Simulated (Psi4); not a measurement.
# GaSiH4OF (SMILES [F][GaH][O][SiH3]) at B3LYP/6-31G(d) (Cartesian functions)

What is the vertical ionisation energy of GaSiH4OF at B3LYP/6-31G* (Cartesian functions)? 

The calculation is run with Psi4 1.11.

1 further run of the same task is left out (set aside as unsound or not needed).

**1. The system as given**

The species is GaSiH4OF (8 atoms), meant as a singlet with charge 0. SMILES: `[F][GaH][O][SiH3]`. The coordinates come from a PBE0-D4/def2-TZVP relaxation. This is one conformer, not always the lowest.

Bond lengths: F1–Ga2 1.751 Å, Ga2–O3 1.763 Å, O3–Si4 1.639 Å, Ga2–H5 1.537 Å, Si4–H6 1.485 Å, Si4–H7 1.487 Å, Si4–H8 1.487 Å. Angles: F1–Ga2–O3 113.0°, Ga2–O3–Si4 138.2°, F1–Ga2–H5 121.9°, O3–Ga2–H5 125.1°, O3–Si4–H6 108.0°, O3–Si4–H7 111.0°, O3–Si4–H8 111.0°, H6–Si4–H7 109.1°, H6–Si4–H8 109.1°, H7–Si4–H8 108.7°.

**2. A single-point energy at B3LYP/6-31G(d) (Cartesian functions)**

Input file fgah4osi.in:

```
memory 2.2 GB

molecule {
  0 1
  F      1.61968426     2.78167686     3.48881237
  Ga     2.50180842     2.30584382     0.33542639
  O      0.60886976     0.04686521    -1.21698362
  Si    -1.80053105    -1.78730297    -0.56521708
  H      4.71127620     3.74959458    -0.87513217
  H     -2.43302239    -3.24503770    -2.87843083
  H     -1.16898458    -3.57970820     1.50592275
  H     -4.03891165    -0.27174262     0.20560220
  units bohr
  symmetry c1
}

set reference rks
set puream false
set e_convergence 1e-09
set d_convergence 1e-08
set scf_type pk
set dft_radial_points 99
set dft_spherical_points 590

E, wfn = energy('b3lyp/6-31G*', return_wfn=True)
oeprop(wfn, 'QUADRUPOLE', 'MAYER_INDICES', 'MULLIKEN_CHARGES', title='B3LYP')
```

The run is started by

```
$ psi4 -n 1 fgah4osi.in fgah4osi.out
```

fgah4osi.out:

```text
[...]
  Running in c1 symmetry.
[...]
  Nuclear repulsion =  350.543607697449147
[...]
  Multiplicity = 1
[...]
  Nalpha       = 33
  Nbeta        = 33
[...]
    Number of basis functions: 92
[...]
   @RKS iter   1: -2389.63952113873711   -1.70760e+00   3.44899e-02 DIIS/ADIIS
[...]
   @RKS iter  13: -2391.68491908442775   -3.63798e-12   5.08137e-09 DIIS
[...]
    Orbital Energies [Eh]
    ---------------------
    Doubly Occupied:
       1A   -372.598051     2A    -66.148888     3A    -45.981042
       4A    -40.739508     5A    -40.734448     6A    -40.734286
       7A    -24.658452     8A    -19.153275     9A     -5.553485
      10A     -5.296901    11A     -3.842264    12A     -3.832412
      13A     -3.831499    14A     -3.656906    15A     -3.654645
      16A     -3.654617    17A     -1.128698    18A     -0.986293
      19A     -0.871309    20A     -0.871174    21A     -0.869630
      22A     -0.865000    23A     -0.853839    24A     -0.551068
      25A     -0.479611    26A     -0.418579    27A     -0.405868
      28A     -0.391161    29A     -0.375387    30A     -0.371747
      31A     -0.356832    32A     -0.311655    33A     -0.310050
[...]
  @RKS Final Energy: -2391.68491908442775
   => Energetics <=
    Nuclear Repulsion Energy =            350.5436076974491471
    One-Electron Energy =               -4029.0331654250871907
    Two-Electron Energy =                1380.7638199528951191
    DFT Exchange-Correlation Energy =     -93.9591813096848227
    Empirical Dispersion Energy =           0.0000000000000000
    VV10 Nonlocal Energy =                  0.0000000000000000
    Total Energy =                      -2391.6849190844277473
[...]
 Multipole Moments:
 ------------------------------------------------------------------------------------
     Multipole            Electronic (a.u.)      Nuclear  (a.u.)        Total (a.u.)
 ------------------------------------------------------------------------------------
 L = 1.  Multiply by 2.5417464519 to convert [e a0] to [Debye]
 Dipole X            :          9.0268106           -8.6385001            0.3883104
 Dipole Y            :          8.9249444           -8.7550531            0.1698913
 Dipole Z            :          2.7465262           -3.1736654           -0.4271392
 Magnitude           :                                                    0.6017441
 L = 2.  Multiply by 1.3450342976 to convert [e a0^2] to [Debye ang]
 Quadrupole XX       :       -270.0095318          241.0603138          -28.9492180
 Quadrupole XY       :       -225.1669341          225.1527235           -0.0142106
[...]
  Mulliken Charges: (a.u.)
   Center  Symbol    Alpha    Beta     Spin     Total
       1     F     4.71064  4.71064  0.00000 -0.42127
       2    GA    15.14794 15.14794  0.00000  0.70412
       3     O     4.34258  4.34258  0.00000 -0.68516
       4    SI     6.69619  6.69619  0.00000  0.60763
       5     H     0.45919  0.45919  0.00000  0.08161
       6     H     0.54433  0.54433  0.00000 -0.08865
       7     H     0.54956  0.54956  0.00000 -0.09911
       8     H     0.54958  0.54958  0.00000 -0.09916
   Total alpha = 33.00000, Total beta = 33.00000, Total charge = -0.00000
[...]
```

It took 20 s on 1 thread of Intel Xeon Platinum 8259CL at 2.50GHz (Skylake/Cascade Lake), shared host; peak memory 1.2 GiB.

**3. The doublet cation: energy and gradient at UB3LYP/6-31G(d) (Cartesian functions)**

Input file input.dat:

```
memory 2200 mb

molecule geom {
  1 2
  F      0.857100     1.472000     1.846200
  Ga     1.323900     1.220200     0.177500
  O      0.322200     0.024800    -0.644000
  Si    -0.952800    -0.945800    -0.299100
  H      2.493100     1.984200    -0.463100
  H     -1.287500    -1.717200    -1.523200
  H     -0.618600    -1.894300     0.796900
  H     -2.137300    -0.143800     0.108800
  units angstrom
  symmetry c1
}

set {
  basis 6-31G*
  reference uks
  puream false
  e_convergence 1e-09
  d_convergence 1e-08
  scf_type pk
  dft_radial_points 99
  dft_spherical_points 590
  maxiter 100
}

E, wfn = gradient("b3lyp", return_wfn=True)
```

The run is started by

```
$ psi4 -i input.dat -o output.dat -n 1
```

output.dat (excerpt; [...] marks lines left out):

```text
[...]
  Running in c1 symmetry.
[...]
  Nuclear repulsion =  350.543607574192208
[...]
  Multiplicity = 2
[...]
  Nalpha       = 33
  Nbeta        = 32
[...]
    Number of basis functions: 92
[...]
   @UKS iter   1: -2389.25005318493641   -1.31813e+00   3.43960e-02 DIIS/ADIIS
[...]
   @UKS iter  23: -2391.28382910332084   -4.09273e-12   5.29806e-09 DIIS
[...]
   @S^2 Observed:                7.598565472E-01
[...]
  @UKS Final Energy: -2391.28382910332084
   => Energetics <=
    Nuclear Repulsion Energy =            350.5436075741922082
    One-Electron Energy =               -4014.2263386343283855
    Two-Electron Energy =                1366.0703417267841360
    DFT Exchange-Correlation Energy =     -93.6714397699692682
    Empirical Dispersion Energy =           0.0000000000000000
    VV10 Nonlocal Energy =                  0.0000000000000000
    Total Energy =                      -2391.2838291033212954
[...]
 Multipole Moments:
 ------------------------------------------------------------------------------------
     Multipole            Electronic (a.u.)      Nuclear  (a.u.)        Total (a.u.)
 ------------------------------------------------------------------------------------
 L = 1.  Multiply by 2.5417464519 to convert [e a0] to [Debye]
 Dipole X            :          7.2968709           -8.6385001           -1.3416292
 Dipole Y            :          7.2496828           -8.7550531           -1.5053704
 Dipole Z            :          2.3040381           -3.1736654           -0.8696273
 Magnitude           :                                                    2.1959874
[...]
  -Total Gradient:
     Atom            X                  Y                   Z
    ------   -----------------  -----------------  -----------------
       1        0.005316548940     0.007652901540     0.007738474148
       2       -0.044786156971    -0.051750508389    -0.032692736077
       3        0.024345780000     0.026887477389     0.014773697829
       4        0.014065130414     0.028622494494     0.040648976345
       5        0.001298300287     0.002431754942     0.003365127141
       6       -0.001370700820    -0.003234671298    -0.004916029359
       7       -0.004032538245    -0.000032223536    -0.016544855046
       8        0.005164623357    -0.010576223814    -0.012372584076
[...]
```

Run time: 71 s. Hardware: 1 thread of Intel Xeon Platinum 8259CL at 2.50GHz (Skylake/Cascade Lake), shared host; peak memory 1.2 GiB.

**4. Results**

Level: B3LYP/6-31G* (Cartesian functions).

| quantity | value |
| --- | --- |
| singlet GaSiH4OF: total energy | -2391.68492 Eh |
| singlet GaSiH4OF: dipole moment | 1.53 D |
| singlet GaSiH4OF: HOMO energy | -8.44 eV |
| singlet GaSiH4OF: LUMO energy | -1.31 eV |
| singlet GaSiH4OF: HOMO–LUMO gap | 7.12 eV |
| doublet cation: total energy | -2391.28383 Eh |
| doublet cation: HOMO energy (highest over α and β) | -14.68 eV |
| doublet cation: LUMO energy (lowest over α and β) | -13.40 eV |
| doublet cation: ⟨S²⟩ | 0.760 |
| doublet cation: largest force on an atom | 3.900 eV/Å |
| vertical ionisation energy (to the doublet cation) | 10.914 eV |

**Reading.** Removing an electron at fixed nuclei costs 10.91 eV (252 kcal/mol). The negative HOMO energy of the first species, 8.44 eV, lies 2.48 eV below that difference.
